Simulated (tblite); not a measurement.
**One shape, several levels: triplet C2H5FSn**

We compute a comparison of 3 runs (GFN1-xTB, IPEA1-xTB, GFN2-xTB) of triplet C2H5FSn. 

The calculation is run with tblite 0.8.0.

### 1 The structure to begin with

The species is C2H5FSn (9 atoms), meant as a triplet with charge 0. As SMILES of the parent species, `C[CH2][Sn][F]`. Geometry: a GFN2-xTB relaxation, a rough one for these elements and not checked as a minimum. This is one conformer, not always the lowest. That shape belongs to the parent species and isn't relaxed for this state.

Bond lengths: C1–C2 1.534 Å, C2–Sn3 2.295 Å, Sn3–F4 2.059 Å, C1–H5 1.088 Å, C1–H6 1.090 Å, C1–H7 1.090 Å, C2–H8 1.100 Å, C2–H9 1.099 Å. Some angles: C1–C2–Sn3 114.9°, C2–Sn3–F4 94.4°, C1–C2–H8 108.3°, C1–C2–H9 108.9°, Sn3–C2–H8 106.7°, Sn3–C2–H9 111.3°, C2–C1–H5 110.2°, C2–C1–H6 111.1°, C2–C1–H7 111.0°, H8–C2–H9 106.2°.

### 2 Energy and forces at GFN1-xTB (run 1)

The input, input.xyz:

```xyz
9

C     -0.362050     0.933260    -0.133820
C      0.032310    -0.271980     0.728660
Sn     1.633420    -1.636790    -0.189380
F      0.609410    -1.920380    -1.952500
H     -0.676300     0.601080    -1.121420
H     -1.185650     1.486160     0.318900
H      0.476850     1.617960    -0.256300
H     -0.861400    -0.893860     0.882430
H      0.333400     0.084550     1.723430
```

The input, xtb_job.py:

```python
# GFN1-xTB energy and gradient with ASE
import json
import numpy as np
from ase.io import read
from tblite.ase import TBLite
from ase.units import kcal, mol as mol_
from ase.units import Debye

mol = read("input.xyz")
start = mol.get_positions()

mol.calc = TBLite(
    method="GFN1-xTB",
    charge=0,
    multiplicity=3,
    accuracy=0.1,
    spin_polarization=1.0,
    verbosity=0,
)
print(f"Potential energy: {mol.get_potential_energy() / (kcal / mol_):.6f} kcal/mol")
print(f"Dipole: {np.linalg.norm(mol.get_dipole_moment()) / Debye:.4f} D")
print("Charges:", np.round(mol.get_charges(), 4))
print("Forces (eV/angstrom):")
for a, F in zip(mol, mol.get_forces()):
    print(f"{a.symbol:<2} {F[0]:11.6f} {F[1]:11.6f} {F[2]:11.6f}")
json.dump(dict(energy=mol.get_potential_energy(), forces=mol.get_forces().tolist(), dipole=mol.get_dipole_moment().tolist(), charges=mol.get_charges().tolist(),
               symbols=mol.get_chemical_symbols(), start=start.tolist(), final=mol.positions.tolist()), open("results.json", "w"))
```

On the command line:

```bash
$ python xtb_job.py
```

Output:

```text
Potential energy: -9077.852312 kcal/mol
Dipole: 5.5848 D
Charges: [-0.0782  0.0019  0.2344 -0.3859  0.0574  0.0557  0.0336  0.0458  0.0353]
Forces (eV/angstrom):
C     0.787587   -0.800644   -0.125050
C    -2.274740    1.861345    0.871662
Sn    0.271090   -0.363305   -0.655349
F     0.193266    0.086635    0.421961
H    -0.043030   -0.016510   -0.023557
H    -0.049789   -0.138696    0.197024
H     0.043049   -0.028192    0.038846
H     0.589850   -0.210004   -0.303893
H     0.482717   -0.390629   -0.421642
```

Wall time 1.6 s (1 thread of Intel Xeon at 2.50GHz (Skylake/Cascade Lake), shared host); peak memory 0.091 GiB.

### 3 Energy and gradient at IPEA1-xTB (run 2)

The input, calc.py:

```python
import json
import numpy as np
from ase import Atom, Atoms
from tblite.ase import TBLite
from ase.units import kcal, mol as mol_
from ase.units import Debye

atoms = Atoms([
    Atom("C", (-0.362050, 0.933260, -0.133820)),
    Atom("C", (0.032310, -0.271980, 0.728660)),
    Atom("Sn", (1.633420, -1.636790, -0.189380)),
    Atom("F", (0.609410, -1.920380, -1.952500)),
    Atom("H", (-0.676300, 0.601080, -1.121420)),
    Atom("H", (-1.185650, 1.486160, 0.318900)),
    Atom("H", (0.476850, 1.617960, -0.256300)),
    Atom("H", (-0.861400, -0.893860, 0.882430)),
    Atom("H", (0.333400, 0.084550, 1.723430)),
])
start = atoms.get_positions()

atoms.calc = TBLite(
    method="IPEA1-xTB",
    multiplicity=3,
    accuracy=0.1,
    spin_polarization=1.0,
)
print(f"E: {atoms.get_potential_energy() / (kcal / mol_):.6f} kcal/mol")
print(f"Dipole: {np.linalg.norm(atoms.get_dipole_moment()) / Debye:.4f} D")
for a, q in zip(atoms, atoms.get_charges()):
    print(f"{a.symbol}{a.index + 1} {q:+.4f}")
print("Forces (eV/angstrom):")
for a, F in zip(atoms, atoms.get_forces()):
    print(f"{a.symbol:<2} {F[0]:11.6f} {F[1]:11.6f} {F[2]:11.6f}")
json.dump(dict(energy=atoms.get_potential_energy(), forces=atoms.get_forces().tolist(), dipole=atoms.get_dipole_moment().tolist(), charges=atoms.get_charges().tolist(),
               symbols=atoms.get_chemical_symbols(), start=start.tolist(), final=atoms.positions.tolist()), open("results.json", "w"))
```

On the command line:

```bash
$ python calc.py
```

Output:

```text
------------------------------------------------------------
  cycle        total energy    energy error   density error
------------------------------------------------------------
      1     -15.27930054557  -1.5416367E+01   3.5859910E-01
      2     -15.34350574263  -6.4205197E-02   2.0136361E-01
      3     -15.33036161422   1.3144128E-02   6.0720638E-02
      4     -15.34207828153  -1.1716667E-02   2.5186977E-02
      5     -15.34798826937  -5.9099878E-03   6.4505372E-03
      6     -15.34814076203  -1.5249266E-04   3.2912462E-03
      7     -15.34814909028  -8.3282506E-06   1.8525626E-03
      8     -15.34815139747  -2.3071930E-06   6.1598082E-04
      9     -15.34815295634  -1.5588717E-06   1.7581825E-04
     10     -15.34815297465  -1.8310214E-08   6.9650935E-05
     11     -15.34815299246  -1.7811551E-08   1.1833728E-05
     12     -15.34815299285  -3.8339287E-10   4.6900108E-06
     13     -15.34815299288  -3.6227021E-11   5.5993981E-07
------------------------------------------------------------

 total:                                   0.020 sec
E: -9631.111410 kcal/mol
Dipole: 6.4118 D
C1 -0.0509
C2 -0.0033
Sn3 +0.1668
F4 -0.3444
H5 +0.0323
H6 +0.0604
H7 +0.0251
H8 +0.0579
H9 +0.0561
Forces (eV/angstrom):
C     1.185133   -1.198216   -0.235010
C    -2.139322    1.841629    0.575437
Sn    0.642411    0.402501    1.126777
F    -0.744864   -0.065761   -0.920122
H    -0.109914    0.042161   -0.068071
H    -0.047223   -0.233681    0.293305
H     0.050915    0.068442    0.028182
H     0.575080   -0.370331   -0.336960
H     0.587784   -0.486743   -0.463535
```

Run time: 0.45 s. Hardware: 1 thread of Intel Xeon at 2.50GHz (Skylake/Cascade Lake), shared host.

### 4 Energy and forces at GFN2-xTB (run 3)

The input, geom.xyz:

```xyz
9

C     -0.362050     0.933260    -0.133820
C      0.032310    -0.271980     0.728660
Sn     1.633420    -1.636790    -0.189380
F      0.609410    -1.920380    -1.952500
H     -0.676300     0.601080    -1.121420
H     -1.185650     1.486160     0.318900
H      0.476850     1.617960    -0.256300
H     -0.861400    -0.893860     0.882430
H      0.333400     0.084550     1.723430
```

The input, run.py:

```python
# GFN2-xTB energy and gradient
import json
import numpy as np
from tblite.interface import Calculator
from tblite.interface import symbols_to_numbers

symbols = list(map(str, np.loadtxt("geom.xyz", skiprows=2, usecols=0, dtype=str, ndmin=1)))
numbers = np.array(symbols_to_numbers(symbols))
positions = np.loadtxt("geom.xyz", skiprows=2, usecols=(1, 2, 3), ndmin=2) / 0.5291772

calculator = Calculator("GFN2-xTB", numbers, positions, charge=0, uhf=2)
calculator.set("accuracy", 0.1)
calculator.add("spin-polarization", 1.0)
sp = calculator.singlepoint()

print(f"Total energy: {sp.get('energy') * 627.5095:.8f} kcal/mol")
eps = np.atleast_2d(sp.get("orbital-energies")) * 27.211386
occ = np.atleast_2d(sp.get("orbital-occupations"))
filled = occ.sum(axis=0) if eps.shape[0] == 1 else occ[0]
homo = np.nonzero(filled > 0.5)[0].max()
print(f"HOMO {eps[0, homo]:.4f} eV")
if homo + 1 < eps.shape[1]:
    print(f"LUMO {eps[0, homo + 1]:.4f} eV, gap {eps[0, homo + 1] - eps[0, homo]:.4f} eV")
mu = sp.get("dipole") * 2.541746
print(f"dipole: {np.linalg.norm(mu):.4f} D, components " + " ".join(f"{c:.4f}" for c in mu))
q = sp.get("charges")
g = sp.get("gradient")
print("atom     charge      dE/dx        dE/dy        dE/dz   (Eh/bohr)")
for i, s in enumerate(symbols):
    print(f"{s:<2}{i + 1:<3} {q[i]:9.4f} {g[i, 0]:12.7f} {g[i, 1]:12.7f} {g[i, 2]:12.7f}")
print(f"gradient norm {np.linalg.norm(g):.6f} Eh/bohr")
out = {k: np.asarray(sp.get(k)).tolist() for k in ("energy", "gradient", "charges", "dipole", "orbital-energies", "orbital-occupations")}
out.update(symbols=symbols, positions=(positions * 0.529177210903).tolist())
json.dump(out, open("results.json", "w"))
```

On the command line:

```bash
$ python run.py
```

Output:

```text
------------------------------------------------------------
  cycle        total energy    energy error   density error
------------------------------------------------------------
      1     -13.53150555217  -1.3628994E+01   4.3595085E-01
      2     -13.59439787528  -6.2892323E-02   2.2214474E-01
      3     -13.59995425120  -5.5563759E-03   1.7666989E-01
      4     -13.60411024038  -4.1559892E-03   3.9352140E-02
      5     -13.60431508663  -2.0484624E-04   2.7558972E-02
      6     -13.60536906929  -1.0539827E-03   1.6017046E-02
      7     -13.60526401975   1.0504955E-04   7.7178904E-03
      8     -13.60542943309  -1.6541334E-04   4.2550153E-03
      9     -13.60549760676  -6.8173673E-05   1.2460762E-03
     10     -13.60549847180  -8.6503919E-07   5.0689152E-04
     11     -13.60549896389  -4.9209209E-07   1.0205225E-04
     12     -13.60549898855  -2.4657570E-08   1.7936308E-05
     13     -13.60549898886  -3.0875569E-10   7.6390879E-06
     14     -13.60549898896  -9.9090514E-11   1.1066266E-06
------------------------------------------------------------

 total:                                   0.013 sec
Total energy: -8537.57986781 kcal/mol
HOMO -7.3418 eV
LUMO -4.8313 eV, gap 2.5105 eV
dipole: 5.0878 D, components -0.0478 2.6888 4.3190
atom     charge      dE/dx        dE/dy        dE/dz   (Eh/bohr)
C 1     -0.1087   -0.0147713    0.0156820    0.0008777
C 2     -0.0500    0.0438753   -0.0383123   -0.0155608
Sn3      0.1894   -0.0157153    0.0080616    0.0014683
F 4     -0.3495    0.0034670    0.0006395    0.0047174
H 5      0.0753    0.0006453    0.0000007   -0.0012601
H 6      0.0747   -0.0001463    0.0033696   -0.0028428
H 7      0.0551    0.0007763    0.0006257   -0.0009593
H 8      0.0635   -0.0092233    0.0033420    0.0058967
H 9      0.0502   -0.0089078    0.0065912    0.0076629
gradient norm 0.069171 Eh/bohr
```

Wall time 0.3 s (1 thread of Intel Xeon at 2.50GHz (Skylake/Cascade Lake), shared host).

### 5 The series

```csv
run,level,energy (Eh),dipole moment (D),largest force (eV/Å),wall time
1,GFN1-xTB,-14.466478,5.58,3.066,1.6 s
2,IPEA1-xTB,-15.348153,6.41,2.881,0.45 s
3,GFN2-xTB,-13.605499,5.09,3.100,0.3 s
```

### 6 Summary of results

| quantity | value |
| --- | --- |
| run 3: total energy | -13.60550 Eh |
| run 3: dipole moment | 5.09 D |
| run 3: HOMO energy (α spin) | -7.34 eV |
| run 3: LUMO energy (α spin) | -4.83 eV |
| run 3: largest force on an atom | 3.100 eV/Å |

The dipole moment runs from 5.09 D (GFN2-xTB) to 6.41 D (IPEA1-xTB). All runs together took 2.3 s, the longest 1.6 s.
